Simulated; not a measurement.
# CaAt2 (CaI2-type): how the settings move a single-point run

How sensitive is a single-point run of CaAt2 (CaI2-type) to its settings? A reference run comes first, then three runs with altered input.

Method: reference: DFT PBEsol, scalar-relativistic, plane waves, PAW.

6 further runs of the same task are left out: 2 that didn't finish, 4 set aside as unsound or not needed.

**1. The starting structure**

The structure is trigonal, space group P-3m1 (No. 164). Conventional cell: a = 4.501 Å, b = 4.501 Å, c = 9.147 Å, α = 90.00°, β = 90.00°, γ = 120.00°. Around Ca (site symmetry -3m) lie 6 At at 3.20 Å. At (site symmetry 3m) is surrounded by 3 Ca at 3.20 Å.

As a file:

```
CELL_PARAMETERS angstrom
4.50070 0.00000 0.00000
-2.25035 3.89772 0.00000
0.00000 0.00000 9.14748
ATOMIC_POSITIONS crystal
Ca 0.00000 0.00000 0.00000
At 0.33333 0.66667 0.20472
At 0.66667 0.33333 0.79528
```

**2. Reference**

Contents of input.yaml:

```yaml
crystal:
  lattice:
    - [4.5006984917, 0.0, 0.0]
    - [-2.2503492459, 3.8977192286, 0.0]
    - [0.0, 0.0, 9.147483861]
  atoms:
    - { symbol: Ca, position: [0.0, 0.0, 0.0] }
    - { symbol: At, position: [0.3333333333, 0.6666666667, 0.2047216944] }
    - { symbol: At, position: [0.6666666667, 0.3333333333, 0.7952783056] }
basis:
  ecutwfc: 600
  ecutrho_ratio: 5
kpoints:
  mp_grid: { grid: [6, 6, 4] }
  band_path:
    path:
      - [[0.0, 0.0, 0.0], [0.5, 0.0, 0.0], [0.33333333, 0.33333333, 0.0], [0.0, 0.0, 0.0], [0.0, 0.0, 0.5], [0.5, 0.0, 0.5], [0.33333333, 0.33333333, 0.5], [0.0, 0.0, 0.5]]
      - [[0.5, 0.0, 0.5], [0.5, 0.0, 0.0]]
      - [[0.33333333, 0.33333333, 0.5], [0.33333333, 0.33333333, 0.0]]
    npoints: 14
hamiltonian:
  xc: pbesol
scf:
  occupations: { method: gaussian, width: 0.05 }
  n_extra_bands: 14
output:
  forces: true
  stress: true
  eigenvalues: true
  populations: true
  dos: { projected: true, de: 0.02, nscf_kmesh: { grid: [9, 9, 6] } }
  bader: false
  write_density: true
  write_potential: true
  elf: true
  volumetric_format: npy
```

The run is started by

```sh
$ dft run input.yaml --threads 4 --pin off --max-ram 4096MiB --backend cpu --events-out ev --progress --plain --runs-dir out
```

From the output:

```text
[...]
Basis set: ecut = 600 eV, 5287 PW (Γ), exchange–correlation on 90×90×180 points (8 copies of the dense FFT grid, shifted against one another)
[...]
k-points: 24 of 144
[...]
SCF iter   1: F=—  HF=-36982.408739 eV  |F-HF|=—  |Δ(HF+E_count)|=         —  Δρ=1.12e-2  dr2=4.52e-1  ethr=3.10e-3  ⟨swp⟩=9.4  Hψ=5636  notcnv=0  defer=19
preconditioner: auto → Resta (q_TF=auto, 2.316 Å⁻¹)  ε∞=2.1  [insulator: Δε(μ)=3.085 eV  Ē_g=11.090 eV  σ=0.050 eV  W_gap=1.00  n_scr=36 (ndim 8)  ℏωp=11.7 eV  f_vac=0.286  D(μ)=0.00/eV (n_scr^D=0)  ε∞_Penn≈2.1]
SCF iter   2: F=—  HF=-36982.318189 eV  |F-HF|=—  |Δ(HF+E_count)|=   9.05e-2  Δρ=5.94e-3  dr2=6.86e-2  ethr=7.54e-4  ⟨swp⟩=2.8  Hψ=1473  notcnv=0  defer=156
[...]
SCF iter   7: F=—  HF=-36982.320100 eV  |F-HF|=—  |Δ(HF+E_count)|=   1.77e-6  Δρ=8.26e-6  dr2=2.09e-7  ethr=2.01e-9  ⟨swp⟩=3.1  Hψ=1582  notcnv=0  defer=156
SCF iter   8: F=-36982.320100 eV  HF=-36982.320100 eV  |F-HF|=1.85e-8  |Δ(HF+E_count)|=   1.15e-7  Δρ=1.36e-6  dr2=1.14e-8  ethr=1.67e-10  ⟨swp⟩=18.7  Hψ=8324  notcnv=0
[...]
SCF converged after 8 iterations
Free energy (F): -36982.320100 eV
[...]
E sigma→0 (E₀):  -36982.320100 eV
Fermi energy:    4.998651 eV
[...]
  P = ⅓ Tr σ = -0.0187 GPa (-0.187 kbar)
[...]
```

Run time: 20 s. Hardware: 4 threads of Arm Neoverse V1, shared host; peak memory 1.1 GiB.

**3. Changed: mp_grid.grid [5, 5, 3], xc r2scan, occupations.method fermi_dirac, occupations.width 0.001**

Contents of input.yaml:

```yaml
crystal:
  lattice:
    - [4.500698491708, 2.886742223956e-11, 0.0]
    - [-2.250349245879, 3.897719228579, 0.0]
    - [0.0, 0.0, 9.147483861]
  atoms:
    - { symbol: Ca, position: [0.0, 0.0, 0.0] }
    - { symbol: At, position: [0.3333333333333, 0.6666666666667, 0.2047216944] }
    - { symbol: At, position: [0.6666666666667, 0.3333333333333, 0.7952783056] }
basis:
  ecutwfc: 600
  ecutrho_ratio: 5
kpoints:
  mp_grid: { grid: [5, 5, 3] }
hamiltonian:
  xc: r2scan
scf:
  occupations: { method: fermi_dirac, width: 0.001 }
output:
  forces: true
  stress: true
  write_density: true
  write_potential: true
  elf: true
  volumetric_format: npy
```

The run is started by

```sh
$ dft run input.yaml --threads 4 --pin off --max-ram 4096MiB --backend cpu --events-out ev --progress --plain --runs-dir out
```

Standard output, cut to the lines that bear on the results:

```text
Warning: basis.ecutwfc = 600 eV is below the records' recommended 620 eV, and the density's cutoff is lower with it unless basis.ecutrho_ratio is high enough to keep the records' density cutoff: compare with a run at a higher cutoff
Warning: RAYON_NUM_THREADS=4 ignored (pool sized by the plan → 4); use --threads N
[...]
Pseudopotentials: kind: paw
Pseudopotential: Ca, paw, valence charge 10, recommended cutoff 500 eV (meta_gga), Ca.paw
Pseudopotential: At, paw, valence charge 25, recommended cutoff 620 eV (normal), At.paw
Functional definition: r2SCAN
[...]
Crystal: 3 atoms, lattice volume = 160.469 Å³
Basis set: ecut = 600 eV, 5287 PW (Γ), exchange–correlation on 180×180×360 points (64 copies of the dense FFT grid, shifted against one another)
Bands: 36, of which v1, the nominal top of the filled ones, is band 30 counted from 1 (29 counted from 0)
Symmetry: 12 space group operations
Space group: P-3m1 (ITA 164), of the structure as read, at distance tolerance 5.4e-5 Å
k-points: 12 of 75
[...]
SCF iter   1: F=—  HF=-37358.880002 eV  |F-HF|=—  |Δ(HF+E_count)|=         —  Δρ=1.21e-2  dr2=3.70e-1  dr2_τ=1.71e-2  ethr=5.96e-4  ⟨swp⟩=1.4  Hψ=2647  notcnv=0
[...]
SCF iter   8: F=-37359.006029 eV  HF=-37359.006029 eV  |F-HF|=4.07e-8  |Δ(HF+E_count)|=   2.17e-6  Δρ=3.78e-6  dr2=2.60e-8  dr2_τ=3.41e-9  ethr=1.67e-10  ⟨swp⟩=14.8  Hψ=3267  notcnv=0
[...]
WARN: The input density's exchange-correlation potential varies sharply where the density is thin. Do not read a vacuum level from v_tot or v_xc, or from such a field of the output density. On a cell that repeats whose density bears no net charge and no dipole along the vacuum's axis use [...]
SCF converged after 8 iterations
Free energy (F): -37359.006029 eV
[...]
E sigma→0 (E₀):  -37359.006029 eV
Fermi energy:    5.088429 eV
[...]
--- Forces (eV/Å), atoms counted from 1 ---
  atom   1  Ca     0.00000000     0.00000000     0.00000000
  atom   2  At     0.00000000    -0.00000000     0.14062348
  atom   3  At    -0.00000000     0.00000000    -0.14062348
[...]
--- Stress (GPa, compression-positive) ---
        0.915360      -0.000000       0.000000
       -0.000000       0.915360      -0.000000
        0.000000      -0.000000       0.385407
  P = ⅓ Tr σ = 0.7387 GPa (7.387 kbar)
--- Band table (eV; the first three rows and the last of 12) ---
[...]
```

It took 5.3 s on 4 threads of Arm Neoverse V1, shared host; peak memory 1.4 GiB.

After a change of functional the difference of the totals has no physical meaning; the pressure goes from 0.0 to 0.7 GPa, the gap on the mesh goes from 3.25 to 3.85 eV and the largest force goes from 0.01 to 0.14 eV/Å. The k-point mesh and smearing changed too. The cutoff is under what these potentials recommend, as the log warns, so basis error is mixed in.

**4. Changing settings: ecutwfc 450 eV, accuracy medium**

Contents of input.yaml:

```yaml
crystal:
  lattice:
    - [4.500698491708, 2.886742223956e-11, 0.0]
    - [-2.250349245879, 3.897719228579, 0.0]
    - [0.0, 0.0, 9.147483861]
  atoms:
    - { symbol: Ca, position: [0.0, 0.0, 0.0] }
    - { symbol: At, position: [0.3333333333333, 0.6666666666667, 0.2047216944] }
    - { symbol: At, position: [0.6666666666667, 0.3333333333333, 0.7952783056] }
basis:
  ecutwfc: "450 eV"
  ecutrho_ratio: 5
kpoints:
  mp_grid: { grid: [6, 6, 4] }
hamiltonian:
  xc: pbesol
scf:
  occupations: { method: gaussian, width: 0.05 }
output:
  forces: true
  stress: true
accuracy: medium
```

The run is started by

```sh
$ dft run input.yaml --threads 4 --pin off --max-ram 4096MiB --backend cpu --events-out ev --progress --plain --runs-dir out
```

Standard output, cut to the lines that bear on the results:

```text
Warning: basis.ecutwfc = 450 eV is below the records' recommended 620 eV, and the density's cutoff is lower with it unless basis.ecutrho_ratio is high enough to keep the records' density cutoff: compare with a run at a higher cutoff
Warning: basis.ecutrho_ratio = 5 (ecutrho = 2250 eV) is below the records' recommended 2480 eV
Warning: RAYON_NUM_THREADS=4 ignored (pool sized by the plan → 4); use --threads N
[...]
[... 1 set-up line as earlier in the session ...]
Pseudopotential: Ca, paw, valence charge 10, recommended cutoff 420 eV (normal), Ca.paw
[... 1 set-up line as earlier in the session ...]
Functional definition: PBEsol
[...]
Crystal: 3 atoms, lattice volume = 160.469 Å³
Basis set: ecut = 450 eV, 3469 PW (Γ), exchange–correlation on 72×72×144 points (8 copies of the dense FFT grid, shifted against one another)
Bands: 35, of which v1, the nominal top of the filled ones, is band 30 counted from 1 (29 counted from 0)
[... 2 set-up lines as earlier in the session ...]
k-points: 24 of 144
[...]
SCF iter   1: F=—  HF=-36981.782052 eV  |F-HF|=—  |Δ(HF+E_count)|=         —  Δρ=1.28e-2  dr2=5.05e-1  ethr=3.10e-3  ⟨swp⟩=8.5  Hψ=3900  notcnv=0
[...]
SCF iter   8: F=-36981.686892 eV  HF=-36981.686892 eV  |F-HF|=5.39e-8  |Δ(HF+E_count)|=   4.32e-7  Δρ=2.50e-6  dr2=1.51e-8  ethr=1.67e-10  ⟨swp⟩=5.0  Hψ=2971  notcnv=0
[...]
SCF converged after 8 iterations
Free energy (F): -36981.686892 eV
[...]
E sigma→0 (E₀):  -36981.686892 eV
Fermi energy:    4.998412 eV
[...]
--- Forces (eV/Å), atoms counted from 1 ---
  atom   1  Ca    -0.00000000    -0.00000000     0.00000000
  atom   2  At    -0.00000000    -0.00000000    -0.00926164
  atom   3  At     0.00000000     0.00000000     0.00926164
[...]
--- Stress (GPa, compression-positive) ---
        0.009695      -0.000000       0.000000
       -0.000000       0.009695      -0.000000
        0.000000      -0.000000      -0.104173
  P = ⅓ Tr σ = -0.0283 GPa (-0.283 kbar)
```

Run time: 1.9 s. Hardware: 4 threads of Arm Neoverse V1, shared host; peak memory 0.53 GiB.

Changing the cutoff and accuracy level moves the energy by +211.1 meV/atom.

**5. Changing settings: starting moments, spin_polarized true**

Contents of input.yaml:

```yaml
crystal:
  lattice:
    - [4.500698491708, 2.886742223956e-11, 0.0]
    - [-2.250349245879, 3.897719228579, 0.0]
    - [0.0, 0.0, 9.147483861]
  atoms:
    - { symbol: Ca, position: [0.0, 0.0, 0.0], spin: 0.2 }
    - { symbol: At, position: [0.3333333333333, 0.6666666666667, 0.2047216944], spin: 0.2 }
    - { symbol: At, position: [0.6666666666667, 0.3333333333333, 0.7952783056], spin: 0.2 }
basis:
  ecutwfc: 600
  ecutrho_ratio: 5
kpoints:
  mp_grid: { grid: [6, 6, 4] }
hamiltonian:
  xc: pbesol
scf:
  occupations: { method: gaussian, width: 0.05 }
output:
  forces: true
  stress: true
magnetization:
  spin_polarized: true
```

The run is started by

```sh
$ dft run input.yaml --threads 4 --pin off --max-ram 4096MiB --backend cpu --events-out ev --progress --plain --runs-dir out
```

Standard output, cut to the lines that bear on the results:

```text
Warning: basis.ecutwfc = 600 eV is below the records' recommended 620 eV, and the density's cutoff is lower with it unless basis.ecutrho_ratio is high enough to keep the records' density cutoff: compare with a run at a higher cutoff
Warning: RAYON_NUM_THREADS=4 ignored (pool sized by the plan → 4); use --threads N
[...]
[... 4 set-up lines as earlier in the session ...]
[...]
Crystal: 3 atoms, lattice volume = 160.469 Å³
Basis set: ecut = 600 eV, 5287 PW (Γ), exchange–correlation on 90×90×180 points (8 copies of the dense FFT grid, shifted against one another)
Bands: 37, of which v1, the nominal top of the filled ones, is band 30 counted from 1 (29 counted from 0)
[... 2 set-up lines as earlier in the session ...]
Magnetic group: BNS 164.85 (UNI 1315), of the structure as read, at distance tolerance 5.4e-5 Å
k-points: 24 of 144
[...]
Starting moments: Σ|m| = 0.6 μB on 3 of 3 sites
[...]
WARN: the starting moments were not kept: the SCF closed with an absolute magnetisation of 4.1e-6 μB, where they sum to 0.6 μB in size (3 sites). That is at most 0.1 of that sum. Measured as dr2_m measures the in/out step, that magnetisation stands 5.4e-13 eV from none, at or under the [...]
SCF converged after 12 iterations
Magnetization: 0.0000 μB (30.0000 up, 30.0000 down)
Absolute magnetization: 0.0000 μB (∫|ρ↑−ρ↓|, with the PAW one-centre terms)
Spin contamination: 0.0000 ħ² per cell (⟨S²⟩ above its minimum at these occupations)
Per-site moments (μB) at R_I (Å): [(-4.928137668770343e-7, 1.3212277421735448), (2.3440639406228383e-7, 1.321227742173545), (2.3440639394494716e-7, 1.3212277421735448)]
Free energy (F): -36982.320100 eV
[...]
E sigma→0 (E₀):  -36982.320100 eV
Fermi energy:    4.998690 eV
[...]
--- Forces (eV/Å), atoms counted from 1 ---
  atom   1  Ca    -0.00000000     0.00000000     0.00000000
  atom   2  At    -0.00000000    -0.00000000    -0.00986840
  atom   3  At     0.00000000     0.00000000     0.00986840
[...]
--- Stress (GPa, compression-positive) ---
        0.019348      -0.000000       0.000000
       -0.000000       0.019348      -0.000000
        0.000000      -0.000000      -0.094465
  P = ⅓ Tr σ = -0.0186 GPa (-0.186 kbar)
```

It took 8 s on 4 threads of Arm Neoverse V1, shared host; peak memory 0.87 GiB.

With the changed spin polarisation the energy stays within 0.5 meV/atom: no moment survives, so both runs end on the same non-magnetic state.

**6. Comparison**

| run | ending | energy change | pressure (GPa) | gap (eV) | force (eV/Å) | cycles | time |
| --- | --- | --- | --- | --- | --- | --- | --- |
| reference | converged | 0 | 0.0 | 3.25 | 0.01 | 8 | 20 s |
| 1: mp_grid.grid [5, 5, 3], xc r2scan, occupations.method fermi_dirac, occupations.width 0.001 | converged | not comparable | 0.7 | 3.85 | 0.14 | 8 | 5.3 s |
| 2: ecutwfc 450 eV, accuracy medium | converged | +211.1 meV/atom | 0.0 | 3.25 | 0.01 | 8 | 1.9 s |
| 3: starting moments, spin_polarized true | converged | 0.0 meV/atom | 0.0 | 3.25 | 0.01 | 12 | 8 s |

Times don't compare one to one where runs were asked for different outputs or read a saved state (see the inputs); cycles may leave out searches for a lower state.

Residual by cycle in the longest SCF loop of each run; runs are numbered as in the table. The quantity is the density residual dr2, in eV.

| cycle | reference | run 1 | run 2 | run 3 |
| --- | --- | --- | --- | --- |
| 1 | 0.452 | 0.37 | 0.505 | 0.531 |
| 2 | 0.0686 | 0.116 | 0.0889 | 0.186 |
| 3 | 0.00704 | 0.00669 | 0.00772 | 0.0282 |
| 4 | 2.3e-4 | 4.7e-4 | 3.4e-4 | 0.00105 |
| 5 | 1.3e-5 | 4.2e-5 | 2.5e-5 | 4.9e-4 |
| 6 | 1.2e-6 | 6.5e-6 | 2.6e-6 | 3.5e-5 |
| 7 | 2.1e-7 | 5.5e-7 | 1.8e-7 | 2.0e-5 |
| 8 | 1.1e-8 | 2.6e-8 | 1.5e-8 | 1.5e-6 |
| 9 | - | - | - | 4.7e-7 |
| 10 | - | - | - | 1.5e-7 |
| 11 | - | - | - | 2.4e-9 |
| 12 | - | - | - | 1.6e-10 |

**Reading.** Of the converged runs whose energies compare with the reference's, «ecutwfc 450 eV, accuracy medium» moves the energy most (+211.1 meV/atom) and «starting moments, spin_polarized true» least (0.0 meV/atom). The gap of the reference lacks spin-orbit coupling, though the cell holds At.

The gaps are Kohn-Sham values of a semilocal functional, not quasiparticle or optical gaps. Such gaps usually fall short of the measured ones; spin-orbit coupling, left out here, narrows gaps with At, so the two errors partly cancel.
